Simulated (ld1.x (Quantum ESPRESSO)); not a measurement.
**Neodymium: generating and testing a PAW potential**

Do these settings give a usable potential? It is generated, then checked for transferability, scattering, ghosts and hardness.

Method: ld1.x (Quantum ESPRESSO) 7.5, PBEsol, scalar-relativistic.

### Step 1. Settings

Typed settings, in words:

```
element                 : neodymium (Nd, Z = 60)
type                    : PAW
frozen core             : [Kr] 4d10
valence charge          : 14
reference configuration : 4f3 5s2 5p6 5d1 6s2 6p0
partial waves           : 5s (bound): rcut 1.85, rcutus 2.25 bohr; 6s (bound): rcut 1.85, rcutus 2.25 bohr; 5p (bound): rcut 2.20, rcutus 3.14 bohr; 6p (bound, empty): rcut 2.20, rcutus 3.14 bohr; 5d (bound): rcut 3.40, rcutus 3.90 bohr; 5d channel at 4.05 Ry: rcut 3.40, rcutus 3.90 bohr; 4f (bound): rcut 1.00, rcutus 1.30 bohr; 4f channel at -0.15 Ry: rcut 1.00, rcutus 1.30 bohr
local potential         : all-electron potential smoothed inside 3.50 bohr (lloc = -1)
core correction         : Bessel-smoothed model core inside 0.80 bohr
augmentation charge     : PSQ, inside the norm-conserving radii
```

The outer shells as boxes (Hund's rule for the drawing; the calculation is spin-unpolarised):

```
[Kr] core
4d [↑↓][↑↓][↑↓][↑↓][↑↓]
4f [↑ ][↑ ][↑ ][  ][  ][  ][  ]
5s [↑↓]
5p [↑↓][↑↓][↑↓]
5d [↑ ][  ][  ][  ][  ]
6s [↑↓]
6p [  ][  ][  ]
```

An earlier all-electron run gives the scale for the radii.

All-electron outer shells of the reference configuration (PBEsol, scalar-relativistic, ld1.x):

| shell | level (eV) | outermost node (bohr) | outermost maximum (bohr) |
| --- | --- | --- | --- |
| 4p | -232.46 | 0.32 | 0.59 |
| 4d | -123.03 | 0.29 | 0.62 |
| 5s | -43.72 | 0.72 | 1.31 |
| 5p | -24.68 | 0.77 | 1.46 |
| 4f | -6.94 | – | 0.65 |
| 6s | -3.89 | 1.74 | 3.60 |
| 5d | -2.94 | 0.87 | 2.08 |
| 6p | -1.33 | 2.07 | 4.74 |

### Step 2. Generating the potential

Input file Nd.in:

```
 &input
   title='Nd', zed=60., rel=1, dft='PBESOL', iswitch=3,
   config='[Xe] 4f3 5d1 6s2 6p0',
   nld=4, rlderiv=4.25, eminld=-5.0, emaxld=5.0, deld=0.02
 /
 &inputp
   pseudotype=3, lpaw=.true., tm=.true., lloc=-1, rcloc=3.50,
   nlcc=.true., new_core_ps=.true., rcore=0.80,
   which_augfun='PSQ', rmatch_augfun_nc=.true.,
   file_pseudopw='Nd.UPF', file_wfcaegen='ae.wfc', file_wfcncgen='nc.wfc', file_beta='beta', file_chi='chi', file_wfcusgen='us.wfc'
 /
8
5S  1  0   2.00   0.00  1.85  2.25  0.0
6S  2  0   2.00   0.00  1.85  2.25  0.0
5P  2  1   6.00   0.00  2.20  3.14  0.0
6P  3  1   0.00   0.00  2.20  3.14  0.0
5D  3  2   1.00   0.00  3.40  3.90  0.0
5D  3  2   0.00   4.05  3.40  3.90  0.0
4F  4  3   3.00   0.00  1.00  1.30  0.0
4F  4  3   0.00  -0.15  1.00  1.30  0.0
 &test
   configts(1)='4f3 5s2 5p6 5d1 6s2 6p0'
 /
```

The run is started by

```bash
$ ld1.x < Nd.in > Nd.out
```

The output, Nd.out (without the banner and most projector matrices):

```text
     Program LD1 v.7.5
     --------------------------- All-electron run ----------------------------

     Nd
     scalar relativistic calculation

     atomic number is 60.00
     dft =PBESOL   lsd =0 sic =0 latt =0  beta=0.20 tr2=1.0E-14
     Exchange-correlation= PBESOL
                           (   1   4  10   8   0   0   0)
     mesh =1257 r(mesh) = 100.04854 a.u. xmin = -7.00 dx = 0.01250
     1 Ry =  13.60569312 eV, c = 137.03599908

     n l     nl                  e(Ry)          e(Ha)          e(eV)
     1 0     1S 1( 2.00)     -3189.1466     -1594.5733    -43390.5496
     2 0     2S 1( 2.00)      -516.2535      -258.1267     -7023.9865
     2 1     2P 1( 6.00)      -461.5952      -230.7976     -6280.3232
     3 0     3S 1( 2.00)      -112.4279       -56.2140     -1529.6597
     3 1     3P 1( 6.00)       -95.1936       -47.5968     -1295.1752
     4 0     4S 1( 2.00)       -22.7424       -11.3712      -309.4258
     4 1     4P 1( 6.00)       -17.0856        -8.5428      -232.4610
     3 2     3D 1(10.00)       -71.2705       -35.6353      -969.6850
     5 0     5S 1( 2.00)        -3.2136        -1.6068       -43.7238
     5 1     5P 1( 6.00)        -1.8137        -0.9069       -24.6769
     4 2     4D 1(10.00)        -9.0424        -4.5212      -123.0282
     4 3     4F 1( 3.00)        -0.5103        -0.2552        -6.9431
     5 2     5D 1( 1.00)        -0.2162        -0.1081        -2.9416
     6 0     6S 1( 2.00)        -0.2862        -0.1431        -3.8938
     6 1     6P 1( 0.00)        -0.0975        -0.0487        -1.3263

     final scf error:  4.1E-15 reached in  34 iterations

     Etot =  -19240.804047 Ry,   -9620.402024 Ha, -261784.475306 eV

     Ekin =   20478.181683 Ry,   10239.090842 Ha,  278619.855696 eV
     Encl =  -46713.953908 Ry,  -23356.976954 Ha, -635575.721434 eV
     Eh   =    7431.496892 Ry,    3715.748446 Ha,  101110.666163 eV
     Exc  =    -436.528715 Ry,    -218.264357 Ha,   -5939.275732 eV

     normalization and overlap integrals

     s(1S/1S) =  1.000000  <r> =   0.0236  <r2> =    0.0008  r(max) =   0.0151
     s(2S/2S) =  1.000000  <r> =   0.1010  <r2> =    0.0120  r(max) =   0.0857
     s(2P/2P) =  1.000000  <r> =   0.0888  <r2> =    0.0096  r(max) =   0.0693
     s(3S/3S) =  1.000000  <r> =   0.2665  <r2> =    0.0811  r(max) =   0.2449
     s(3P/3P) =  1.000000  <r> =   0.2646  <r2> =    0.0811  r(max) =   0.2389
     s(4S/4S) =  1.000000  <r> =   0.6065  <r2> =    0.4150  r(max) =   0.5659
     s(4P/4P) =  1.000000  <r> =   0.6418  <r2> =    0.4683  r(max) =   0.5875
     s(3D/3D) =  1.000000  <r> =   0.2418  <r2> =    0.0689  r(max) =   0.1956
     s(5S/5S) =  1.000000  <r> =   1.4474  <r2> =    2.3547  r(max) =   1.3076
     s(5P/5P) =  1.000000  <r> =   1.6838  <r2> =    3.2175  r(max) =   1.4632
     s(4D/4D) =  1.000000  <r> =   0.7034  <r2> =    0.5738  r(max) =   0.6176
     s(4F/4F) =  1.000000  <r> =   0.9998  <r2> =    1.3206  r(max) =   0.6493
     s(5D/5D) =  1.000000  <r> =   2.8874  <r2> =   10.1564  r(max) =   2.0764
     s(6S/6S) =  1.000000  <r> =   4.1946  <r2> =   19.9304  r(max) =   3.5990
     s(6P/6P) =  1.000000  <r> =   5.7471  <r2> =   37.9900  r(max) =   4.7382

     ------------------------ End of All-electron run ------------------------

     --------------------- Generating PAW atomic setup --------------------

      Generating local potential from pseudized AE potential:
      Matching radius rcloc =   3.5000

      Local pseudo, rcloc= 3.510 Estimated cut-off energy=     1.96 Ry

      Computing core charge for nlcc:

       r > 0.80 : true rho core
      Core charge pseudized with two Bessel functions
      Integrated core pseudo-charge :  27.06
      Wfc-us  5S rcutus= 2.238  Estimated cut-off energy=    10.94 Ry
      Wfc-us  6S rcutus= 2.238  Estimated cut-off energy=    21.80 Ry
      Wfc-us  5P rcutus= 3.176  Estimated cut-off energy=     8.75 Ry
      Wfc-us  6P rcutus= 3.176  Estimated cut-off energy=    16.40 Ry
      Wfc-us  5D rcutus= 3.879  Estimated cut-off energy=     7.76 Ry
      Wfc-us  5D rcutus= 3.879  Estimated cut-off energy=    13.63 Ry
      Wfc-us  4F rcutus= 1.291  Estimated cut-off energy=    94.55 Ry
      Wfc-us  4F rcutus= 1.291  Estimated cut-off energy=    97.17 Ry

     Required augmentation: PSQ   radius:    3.900000
      Problem with multipole  4  1:  4  1 l3=  2     -0.0000132

     Q pseudized with Bessel functions
     Expected ecutrho=     594.5080 due to l1=  2   l2=  3

     Estimated PAW energy = -529.739897 Ryd

     The PAW screened D coefficients
    -1.28445    -0.14849     0.00000     0.00000     0.00000     0.00000
     0.00000     0.00000
    -0.14849    -0.15792     0.00000     0.00000     0.00000     0.00000
     0.00000     0.00000
     0.00000     0.00000    -1.66454    -0.22738     0.00000     0.00000
     0.00000     0.00000
     0.00000     0.00000    -0.22738    -0.67627     0.00000     0.00000
     0.00000     0.00000
     0.00000     0.00000     0.00000     0.00000    -0.30968     0.10948
     0.00000     0.00000
     0.00000     0.00000     0.00000     0.00000     0.10948     0.51581
     0.00000     0.00000
     0.00000     0.00000     0.00000     0.00000     0.00000     0.00000
    -7.32603    -3.96617
     0.00000     0.00000     0.00000     0.00000     0.00000     0.00000
    -3.96617    -2.19695

     The PAW descreened D coefficients (US)
    -3.22243    -1.07360     0.00000     0.00000     0.00000     0.00000
     0.00000     0.00000
    -1.07360    -0.59953     0.00000     0.00000     0.00000     0.00000
     0.00000     0.00000
     0.00000     0.00000    -0.60070    -0.65386     0.00000     0.00000
     0.00000     0.00000
     0.00000     0.00000    -0.65386     0.39560     0.00000     0.00000
     0.00000     0.00000
     0.00000     0.00000     0.00000     0.00000     0.26661     0.56891
     0.00000     0.00000
     0.00000     0.00000     0.00000     0.00000     0.56891    -1.07253
     0.00000     0.00000
     0.00000     0.00000     0.00000     0.00000     0.00000     0.00000
    -6.47144    -3.46208
     0.00000     0.00000     0.00000     0.00000     0.00000     0.00000
    -3.46208    -1.89981

     ------------------- End of pseudopotential generation -------------------

     [... the all-electron block is printed once more ...]


     Computing logarithmic derivative in   4.26066
     Computing logarithmic derivative in   4.26066
     Computing the partial wave expansion
     R is outside the sphere for l=    0 j= 0.00
     R is outside the sphere for l=    0 j= 0.00
     R is outside the sphere for l=    1 j= 0.00
     R is outside the sphere for l=    1 j= 0.00
     R is outside the sphere for l=    2 j= 0.00
     R is outside the sphere for l=    2 j= 0.00
     R is outside the sphere for l=    3 j= 0.00
     R is outside the sphere for l=    3 j= 0.00

     ---------------------- Testing the pseudopotential ----------------------

     Nd
     scalar relativistic calculation

     atomic number is 60.00   valence charge is 14.00
     dft = SLA  PW   PSX  PSC   lsd =0 sic =0 latt =0  beta=0.20 tr2=1.0E-14
     mesh =1257 r(mesh) = 100.04854 xmin = -7.00 dx = 0.01250

     n l     nl             e AE (Ry)        e PS (Ry)    De AE-PS (Ry)
     4 3     4F   1( 3.00)       -0.51031       -0.51027       -0.00004
     1 0     5S   1( 2.00)       -3.21364       -3.21361       -0.00003
     2 1     5P   1( 6.00)       -1.81372       -1.81370       -0.00002
     3 2     5D   1( 1.00)       -0.21620       -0.21619       -0.00001
     2 0     6S   1( 2.00)       -0.28619       -0.28619       -0.00000
     3 1     6P   1( 0.00)       -0.09748       -0.09746       -0.00002

     eps = 1.8E-15  iter =  6

     Etot =  -19240.804047 Ry,   -9620.402024 Ha, -261784.475306 eV
     Etotps =  -529.739898 Ry,    -264.869949 Ha,   -7207.478490 eV

     Ekin =     215.082015 Ry,     107.541007 Ha,    2926.339890 eV
     Encl =    -406.311986 Ry,    -203.155993 Ha,   -5528.156199 eV
     Ehrt =      98.018885 Ry,      49.009443 Ha,    1333.614873 eV
     Ecxc =    -436.528812 Ry,    -218.264406 Ha,   -5939.277054 eV
     (Ecc =     -92.519131 Ry,     -46.259565 Ha,   -1258.786901 eV)

     ---------------------- End of pseudopotential test ----------------------
```

It took 1.6 s on 1 thread of Neoverse-V1, shared host. This counts the later configuration tests of the new file too.

All-electron and pseudo partial waves u(r) = r·R(r), from the program's wave files:

| r (bohr) | 6s AE | 6s PS | 5d AE | 5d PS |
| --- | --- | --- | --- | --- |
| 0.195 | -0.1121 | -0.1946 | 0.1496 | 0.0009 |
| 0.390 | 0.1235 | -0.3557 | -0.1840 | 0.0068 |
| 0.585 | 0.1121 | -0.4581 | -0.2617 | 0.0222 |
| 0.780 | -0.0852 | -0.4900 | -0.1020 | 0.0498 |
| 0.975 | -0.2281 | -0.4547 | 0.1153 | 0.0908 |
| 1.170 | -0.2613 | -0.3672 | 0.3066 | 0.1441 |
| 1.365 | -0.2088 | -0.2480 | 0.4486 | 0.2069 |
| 1.560 | -0.1079 | -0.1168 | 0.5424 | 0.2748 |
| 1.755 | 0.0118 | 0.0123 | 0.5964 | 0.3426 |
| 1.950 | 0.1307 | 0.1317 | 0.6207 | 0.4049 |
| 2.145 | 0.2382 | 0.2383 | 0.6238 | 0.4570 |
| 2.340 | 0.3295 | 0.3295 | 0.6127 | 0.4955 |
| 2.535 | 0.4033 | 0.4033 | 0.5926 | 0.5185 |
| 2.730 | 0.4603 | 0.4603 | 0.5671 | 0.5260 |
| 2.925 | 0.5023 | 0.5023 | 0.5389 | 0.5197 |
| 3.120 | 0.5311 | 0.5311 | 0.5094 | 0.5025 |
| 3.315 | 0.5486 | 0.5486 | 0.4796 | 0.4781 |
| 3.510 | 0.5565 | 0.5565 | 0.4501 | 0.4501 |
| 3.705 | 0.5564 | 0.5564 | 0.4213 | 0.4213 |
| 3.900 | 0.5497 | 0.5497 | 0.3933 | 0.3933 |
| 4.095 | 0.5376 | 0.5376 | 0.3664 | 0.3664 |
| 4.290 | 0.5214 | 0.5214 | 0.3406 | 0.3406 |
| 4.485 | 0.5018 | 0.5018 | 0.3160 | 0.3160 |
| 4.680 | 0.4799 | 0.4799 | 0.2927 | 0.2927 |
| 4.875 | 0.4562 | 0.4562 | 0.2705 | 0.2705 |
| 5.070 | 0.4315 | 0.4315 | 0.2496 | 0.2496 |

### Step 3. Transferability test

Input file Nd.test.in:

```
 &input
   title='Nd', zed=60., rel=1, dft='PBESOL', iswitch=2,
   config='[Xe] 4f3 5d1 6s2 6p0'
 /
 &test
   file_pseudo='Nd.UPF', nconf=8,
   configts(1)='4f3 5s2 5p6 5d1 6s2 6p0',
   configts(2)='4f4 5s2 5p6 5d0 6s2 6p0',
   configts(3)='4f4 5s2 5p6 5d0 6s1 6p0',
   configts(4)='4f4 5s2 5p6 5d0 6s0 6p0',
   configts(5)='4f4 5s2 5p6 5d0 6s1 6p1',
   configts(6)='4f4 5s2 5p6 5d1 6s1 6p0',
   configts(7)='4f4 5s2 5p6 5d0 6s0 6p2',
   configts(8)='4f3 5s2 5p6 5d0 6s0 6p0'
 /
```

The run is started by

```bash
$ ld1.x < Nd.test.in > Nd.test.out
```

Nd.test.out, the pseudopotential blocks:

```text
     ---------------------- Testing the pseudopotential ----------------------

     Nd
     scalar relativistic calculation

     atomic number is 60.00   valence charge is 14.00
     dft =SLA  PW   PSX  PSC   lsd =0 sic =0 latt =0  beta=0.20 tr2=1.0E-14
     mesh =1257 r(mesh) = 100.04854 xmin = -7.00 dx = 0.01250

     n l     nl             e AE (Ry)        e PS (Ry)    De AE-PS (Ry)
     4 3     4F   1( 3.00)       -0.51031       -0.51027       -0.00004
     1 0     5S   1( 2.00)       -3.21364       -3.21361       -0.00003
     2 1     5P   1( 6.00)       -1.81372       -1.81370       -0.00002
     3 2     5D   1( 1.00)       -0.21620       -0.21619       -0.00001
     2 0     6S   1( 2.00)       -0.28619       -0.28619       -0.00000
     3 1     6P   1( 0.00)       -0.09748       -0.09746       -0.00002

     eps = 1.9E-16  iter =  6

     Etot =  -19240.804047 Ry,   -9620.402024 Ha, -261784.475306 eV
     Etotps =  -529.739898 Ry,    -264.869949 Ha,   -7207.478485 eV

     Ekin =     215.082014 Ry,     107.541007 Ha,    2926.339879 eV
     Encl =    -406.311985 Ry,    -203.155992 Ha,   -5528.156179 eV
     Ehrt =      98.018885 Ry,      49.009442 Ha,    1333.614869 eV
     Ecxc =    -436.528812 Ry,    -218.264406 Ha,   -5939.277053 eV
     (Ecc =     -92.519131 Ry,     -46.259565 Ha,   -1258.786901 eV)

     ---------------------- End of pseudopotential test ----------------------
```

7 tests gave no usable energy difference (4f4 5s2 5p6 5d0 6s2 6p0; 4f4 5s2 5p6 5d0 6s1 6p0; 4f4 5s2 5p6 5d0 6s0 6p0; 4f4 5s2 5p6 5d0 6s1 6p1; others); the test run stopped with "negative rho".

### Step 4. Scattering by logarithmic derivatives

Taken from the files of the generation run. The phase is arctan(r·u′/u) with u = r·R, unwrapped, with energies in Ry. A pole is an energy at which the radial function vanishes at the test radius. The pseudo phase is shifted by a multiple of π to meet the all-electron one at the reference energy. Levels narrower than the energy grid can be missing from the poles. The last column is the largest difference on the grid between −1 and +1 Ry.

```tsv
channel	radius (bohr)	reference (Ry)	poles AE	poles PS	window around the reference with phases within 0.05 rad (Ry)	largest difference near zero (rad)
s	4.26	-0.29	-3.21, 0.38, 3.73	-3.21, 0.38, 3.63	below 1.7	0.001
p	4.26	-0.10	-1.80, 1.02, 4.57	-1.80, 0.99, 3.92	below 1.8	0.005
d	4.26	-0.22	-0.05, 2.26	-0.03, 2.73	-0.3 to 0.1	1.470
f	4.26	-0.51	-0.51, 1.55, 4.20	-0.51, 1.58, 4.68	below 2.2	0.010
```

Phases (rad) along the scan:

| E (Ry) | d AE | d PS | p AE | p PS |
| --- | --- | --- | --- | --- |
| -5.00 | 1.465 | 1.465 | 1.462 | 1.462 |
| -4.48 | 1.459 | 1.459 | 1.455 | 1.455 |
| -3.96 | 1.451 | 1.452 | 1.447 | 1.447 |
| -3.44 | 1.442 | 1.444 | 1.437 | 1.437 |
| -2.92 | 1.431 | 1.433 | 1.423 | 1.423 |
| -2.40 | 1.415 | 1.419 | 1.403 | 1.403 |
| -1.88 | 1.393 | 1.399 | 1.326 | 1.326 |
| -1.36 | 1.358 | 1.367 | -1.790 | -1.790 |
| -0.84 | 1.280 | 1.298 | -1.876 | -1.876 |
| -0.32 | 0.388 | 0.448 | -2.165 | -2.166 |
| 0.20 | -1.768 | -1.706 | -4.102 | -4.104 |
| 0.72 | -2.305 | -1.891 | -4.627 | -4.630 |
| 1.24 | -4.298 | -2.471 | -4.760 | -4.769 |
| 1.76 | -4.613 | -4.264 | -4.874 | -4.910 |
| 2.28 | -4.716 | -4.601 | -5.168 | -5.668 |
| 2.80 | -4.793 | -4.728 | -7.212 | -7.595 |
| 3.32 | -4.909 | -4.861 | -7.681 | -7.775 |
| 3.84 | -5.489 | -5.453 | -7.784 | -7.845 |
| 4.36 | -7.515 | -7.498 | -7.837 | -7.896 |
| 4.88 | -7.732 | -7.710 | -7.877 | -7.954 |

### Step 5. Plane-wave convergence, by spherical Bessel functions

This step uses the generator's waves and projectors in a separate script. Basis: spherical Bessel functions vanishing at 20 bohr, q² up to the cutoff; potential fixed at the reference.

All-electron valence levels (Ry): 5s -3.2136, 6s -0.2862, 5p -1.8137, 6p -0.0975, 5d -0.2162, 4f -0.5103. The lowest levels of each channel (Ry) by cutoff; the last column sums, over occupied levels, occupation times the distance from the level at 400 Ry. A positive value at high cutoff is not a bound level.

```
cutoff (Ry)     s #1     s #2     p #1     p #2     d #1     f #1  Σ f·Δε (mRy)
          8  -3.2030  -0.2721  -1.8132  -0.0722  -0.2161   0.0945        1867.5
         15  -3.2133  -0.2851  -1.8137  -0.0969  -0.2162   0.0945        1817.6
         25  -3.2136  -0.2862  -1.8137  -0.0974  -0.2162   0.0945        1814.5
         40  -3.2136  -0.2862  -1.8137  -0.0974  -0.2162   0.0927        1809.1
         60  -3.2136  -0.2862  -1.8137  -0.0974  -0.2162  -0.4385         215.4
         80  -3.2136  -0.2862  -1.8137  -0.0975  -0.2162  -0.5078           7.8
         90  -3.2136  -0.2862  -1.8137  -0.0975  -0.2162  -0.5085           5.4
        120  -3.2136  -0.2862  -1.8137  -0.0975  -0.2162  -0.5099           1.5
        140  -3.2136  -0.2862  -1.8137  -0.0975  -0.2162  -0.5101           0.6
        180  -3.2136  -0.2862  -1.8137  -0.0975  -0.2162  -0.5102           0.3
        400  -3.2136  -0.2862  -1.8137  -0.0975  -0.2162  -0.5103           0.0
```

The sum stays within 10 mRy from 80 Ry and within 1 mRy from 140 Ry. The sum leaves out empty levels, which can need more. Ghost test: no level below the all-electron spectrum of its channel (s, p, d, f tested).

### Step 6. Outcome

```
                                                quantity                        value
               cutoffs for 10 and 1 mRy, occupied levels             80 Ry and 140 Ry
                                            bound ghosts                   none found
                                     configuration tests  no usable energy difference
largest phase difference near zero energy, channels read                    1.470 rad
         lowest eigenvalue of the overlap (Bessel basis)                    0.088 (p)
               density cutoff estimated by the generator                       595 Ry
```

What this shows: The test run broke off, so later configurations gave nothing; no test gave an energy difference. It counts as hard, with 80 Ry needed at the looser tolerance. The slowest occupied level is 4f: taken alone it needs 120 Ry to come within 1 mRy, against 18 Ry for 6s. The Bessel-basis test finds no level below the valence levels. Near zero energy the largest phase difference among the channels read is 1.47 rad, in the d channel. These are tests on the free atom; a crystal test is still owed.
